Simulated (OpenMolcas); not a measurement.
# A workflow on N

Wanted: a series of 9 runs (ROHF/cc-pVTZ, CASSCF(5,4)/cc-pVTZ, CASPT2(5,4)/cc-pVTZ, CASPT2[IPEA 0](5,4)/cc-pVTZ, SC-NEVPT2(5,4)/cc-pVTZ, PC-NEVPT2(5,4)/cc-pVTZ, MC-PDFT[tPBE](5,4)/cc-pVTZ, MC-PDFT[ftPBE](5,4)/cc-pVTZ, and more) of N. 

The results are computed with OpenMolcas 26.06.

**1. A single-point energy at ROHF/cc-pVTZ (run 1)**

File step1.inp:

```
&GATEWAY
BasLib=$CurrDir
Coord
1
angstrom
N        0.000000       0.000000       0.000000
Basis=cc-pVTZ
Group=NoSym
&SEWARD
&SCF
UHF
Spin=4
PrOrbitals=0
&RASSCF
FileOrb=$Project.UnaOrb
Spin=4
Nactel=3 0 0
Inactive=2
Ras2=3
OutOrbitals=Canonical
OrbListing=NoCore
```

The basis set cc-pVTZ is read from a file made from the Basis Set Exchange's data (not shown).

Run with:

```sh
$ export MOLCAS_MEM=1860
$ pymolcas step1.inp > step1.log
```

The program printed:

```text
--- Start Module: gateway ---
[...]
--- Stop Module: gateway /rc=_RC_ALL_IS_WELL_ ---
[...]
      Basis functions           30
[...]
--- Start Module: scf ---
[...]
       Convergence after  10 Iterations
[...]
::    Total SCF energy                                -54.4006862065
[...]
      Total spin, S                                     1.5015219106
[...]
--- Stop Module: scf /rc=_RC_ALL_IS_WELL_ ---
--- Start Module: rasscf ---
[...]
      Number of active orbitals                  3
[...]
      Spin quantum number                      1.5
[...]
      Active orbitals                            3
[...]
      Number of CSFs                             1
[...]
      Number of root(s) required                 1
[...]
      Convergence after  7 iterations
[...]
      printout of CI-coefficients larger than  0.05 for root  1
      energy=     -54.397358
      conf/sym  111     Coeff  Weight
             1  uuu   1.00000 1.00000
      Natural orbitals and occupation numbers for root  1
      sym 1:   1.000000   1.000000   1.000000
      ************************************************************************************************************************
      *                                                    Final results                                                     *
[...]
::    RASSCF root number  1 Total energy:    -54.39735785
[...]
      Total electronic charge=    7.000000
      Total            charge=   -0.000000
[...]
      Dipole Moment (debye):
      Origin of the operator (angstrom)=    0.0000    0.0000    0.0000
                   X=  3.8923E-13               Y= -7.1730E-13               Z=  4.4209E-13           Total=  9.2815E-13
      Quadrupole Moment (debye*angstrom):
[...]
--- Stop Module: rasscf /rc=_RC_ALL_IS_WELL_ ---
[...]
```

Run time: 1.8 s. Hardware: 1 thread of Intel Xeon 6975P-C (Granite Rapids), shared host; peak memory 0.37 GiB.

**2. The N atom: a single-point energy at CASSCF(5,4)/cc-pVTZ (run 2)**

File step2.inp:

```
&gateway
 baslib=$CurrDir
 coord
 1
 angstrom
 N        0.000000       0.000000       0.000000
 basis=cc-pVTZ
 group=NoSym

&seward

&rasscf
 fileorb=$CurrDir/step1.RasOrb
 spin=4
 nactel=5 0 0
 inactive=1
 ras2=4
 orblisting=NoCore
```

The basis set cc-pVTZ is read from a file made from the Basis Set Exchange's data (not shown).

Run with:

```sh
$ export MOLCAS_MEM=1860
$ pymolcas step2.inp > step2.log
```

The program printed:

```text
--- Start Module: gateway ---
[...]
--- Stop Module: gateway /rc=_RC_ALL_IS_WELL_ ---
--- Start Module: seward ---
[...]
      Basis functions           30
--- Stop Module: seward /rc=_RC_ALL_IS_WELL_ ---
--- Start Module: rasscf ---
[...]
      Number of active orbitals                  4
[...]
      Spin quantum number                      1.5
[...]
      Active orbitals                            4
[...]
      Number of CSFs                             4
[...]
      Number of root(s) required                 1
[...]
 ###    WARNING: Problems in orbital optimization.                           ###
 ###############################################################################
  Warning: In symmetry  1, orbital p=   2 has diagonal density matrix element D(p,p) close to two. (2 - D(p,p))=  4.440892E-16
[...]
 ###    WARNING: Problems in orbital optimization.                           ###
 ###############################################################################
  Warning: In symmetry  1, orbital p=   2 has diagonal density matrix element D(p,p) close to two. (2 - D(p,p))=  8.881784E-16
[...]
 ###    WARNING: Problems in orbital optimization.                           ###
 ###############################################################################
  Warning: In symmetry  1, orbital p=   2 has diagonal density matrix element D(p,p) close to two. (2 - D(p,p))=  0.000000E+00
[...]
      Convergence after  4 iterations
[...]
      printout of CI-coefficients larger than  0.05 for root  1
      energy=     -54.397358
      conf/sym  1111     Coeff  Weight
             1  2uuu   1.00000 1.00000
      Natural orbitals and occupation numbers for root  1
      sym 1:   2.000000   1.000000   1.000000   1.000000
      ************************************************************************************************************************
      *                                                    Final results                                                     *
[...]
::    RASSCF root number  1 Total energy:    -54.39735785
[...]
      Total electronic charge=    7.000000
      Total            charge=   -0.000000
[...]
      Dipole Moment (debye):
      Origin of the operator (angstrom)=    0.0000    0.0000    0.0000
                   X=  1.7483E-13               Y= -3.7549E-13               Z=  3.5904E-13           Total=  5.4815E-13
      Quadrupole Moment (debye*angstrom):
[...]
--- Stop Module: rasscf /rc=_RC_ALL_IS_WELL_ ---
[...]
```

It took 1.4 s on 1 thread of Intel Xeon 6975P-C (Granite Rapids), shared host; peak memory 0.37 GiB.

Runs 3 to 5 aren't shown in full; the table further down has their settings and results.

**3. The N atom: a single-point energy at PC-NEVPT2(5,4)/cc-pVTZ (run 6)**

File step6.input:

```
* N NEVPT2

&GATEWAY
 BasLib=$CurrDir
 Coord
 1
 angstrom
 N        0.000000       0.000000       0.000000
 Basis=cc-pVTZ
 Group=NoSym

&SEWARD

&RASSCF
 FileOrb=$CurrDir/step2.RasOrb
 Spin=4
 Nactel=5 0 0
 Inactive=1
 Ras2=4
 OrbListing=NoCore

&CASPT2
 PC-NEVPT2
 Frozen=1
```

The basis set cc-pVTZ is read from a file made from the Basis Set Exchange's data (not shown).

Run with:

```sh
$ export MOLCAS_MEM=1860
$ pymolcas step6.input > step6.log
```

The program printed:

```text
--- Start Module: gateway ---
[...]
--- Stop Module: gateway /rc=_RC_ALL_IS_WELL_ ---
[...]
      Basis functions           30
[...]
--- Start Module: rasscf ---
[...]
      Number of active orbitals                  4
[...]
      Spin quantum number                      1.5
[...]
      Active orbitals                            4
[...]
      Number of CSFs                             4
[...]
      Number of root(s) required                 1
[...]
 ###    WARNING: Problems in orbital optimization.                           ###
 ###############################################################################
  Warning: In symmetry  1, orbital p=   2 has diagonal density matrix element D(p,p) close to two. (2 - D(p,p))=  0.000000E+00
[...]
 ###    WARNING: Problems in orbital optimization.                           ###
 ###############################################################################
  Warning: In symmetry  1, orbital p=   2 has diagonal density matrix element D(p,p) close to two. (2 - D(p,p))= -8.881784E-16
[...]
      Convergence after  4 iterations
[...]
      printout of CI-coefficients larger than  0.05 for root  1
      energy=     -54.397358
      conf/sym  1111     Coeff  Weight
             1  2uuu   1.00000 1.00000
      Natural orbitals and occupation numbers for root  1
      sym 1:   2.000000   1.000000   1.000000   1.000000
      ************************************************************************************************************************
      *                                                    Final results                                                     *
[...]
::    RASSCF root number  1 Total energy:    -54.39735785
[...]
      Total electronic charge=    7.000000
      Total            charge=   -0.000000
[...]
      Dipole Moment (debye):
      Origin of the operator (angstrom)=    0.0000    0.0000    0.0000
                   X=  1.9981E-13               Y= -3.7786E-13               Z=  3.8810E-13           Total=  5.7734E-13
      Quadrupole Moment (debye*angstrom):
[...]
--- Stop Module: rasscf /rc=_RC_ALL_IS_WELL_ ---
--- Start Module: caspt2 ---
[...]
 ###    WARNING: User changed nr of frozen orbitals.                         ###
 ###############################################################################
[...]
      E2 (Variational):          -0.0969853101
[...]
      E2 (Variational):          -0.0968942263
      Total energy:             -54.4942520714
[...]
      Reference weight:           0.97403
[...]
::    PC-NEVPT2 Root  1     Total energy:    -54.49434316
[...]
--- Stop Module: caspt2 /rc=_RC_ALL_IS_WELL_ ---
[...]
```

Run time: 1.7 s. Hardware: 1 thread of Intel Xeon 6975P-C (Granite Rapids), shared host; peak memory 0.37 GiB.

Runs 7 to 8 aren't shown in full; the table further down has their settings and results.

**4. The N atom: a single-point energy at MRCI(5,4)/cc-pVTZ (run 9)**

File step9.inp:

```
&GATEWAY
  BASLIB = $CurrDir
  COORD
  1
  angstrom
  N        0.000000       0.000000       0.000000
  BASIS = cc-pVTZ
  GROUP = NoSym

&SEWARD

&RASSCF
  FILEORB = $CurrDir/step2.RasOrb
  SPIN = 4
  NACTEL = 5 0 0
  INACTIVE = 1
  RAS2 = 4
  ORBLISTING = NoCore

&MOTRA
  LUMORB
  FROZEN = 1

&GUGA
  ELECTRONS = 5
  SPIN = 4
  INACTIVE = 0
  ACTIVE = 4
  CIALL = 1

&MRCI
  SDCI
```

The basis set cc-pVTZ is read from a file made from the Basis Set Exchange's data (not shown).

Run the same way, it converges to -54.51213 Eh (log not shown).

**5. The series**

```
run                        level   active rule  inactive  energy (Eh)  dipole moment (D) of the reference  wall time
  1                 ROHF/cc-pVTZ             –         –   -54.397358                                0.00      1.8 s
  2          CASSCF(5,4)/cc-pVTZ  full valence         1   -54.397358                                0.00      1.4 s
  3          CASPT2(5,4)/cc-pVTZ  full valence         1   -54.500692                                0.00      1.2 s
  4  CASPT2[IPEA 0](5,4)/cc-pVTZ  full valence         1   -54.508522                                0.00      1.3 s
  5       SC-NEVPT2(5,4)/cc-pVTZ  full valence         1   -54.494252                                0.00      1.3 s
  6       PC-NEVPT2(5,4)/cc-pVTZ  full valence         1   -54.494343                                0.00      1.7 s
  7   MC-PDFT[tPBE](5,4)/cc-pVTZ  full valence         1   -54.525905                                0.00      1.8 s
  8  MC-PDFT[ftPBE](5,4)/cc-pVTZ  full valence         1   -54.538154                                0.00        2 s
  9            MRCI(5,4)/cc-pVTZ  full valence         1   -54.512127                                0.00        2 s
```

**6. Results**

| quantity | value |
| --- | --- |
| N atom, run 9: total energy | -54.51213 Eh |
| N atom, run 9: dipole moment (CASSCF density) | 0.00 D |

What this shows: Below the ROHF energy at the same shape and in the same basis (cc-pVTZ): CASSCF(5,4) +0.0 mEh; CASPT2(5,4) -103.3 mEh; CASPT2[IPEA 0](5,4) -111.2 mEh; SC-NEVPT2(5,4) -96.9 mEh; PC-NEVPT2(5,4) -97.0 mEh; MRCI(5,4) -114.8 mEh. Active-space methods hold only the correlation inside their space unless a perturbation or CI step follows. All runs together took 14 s, the longest 2 s.
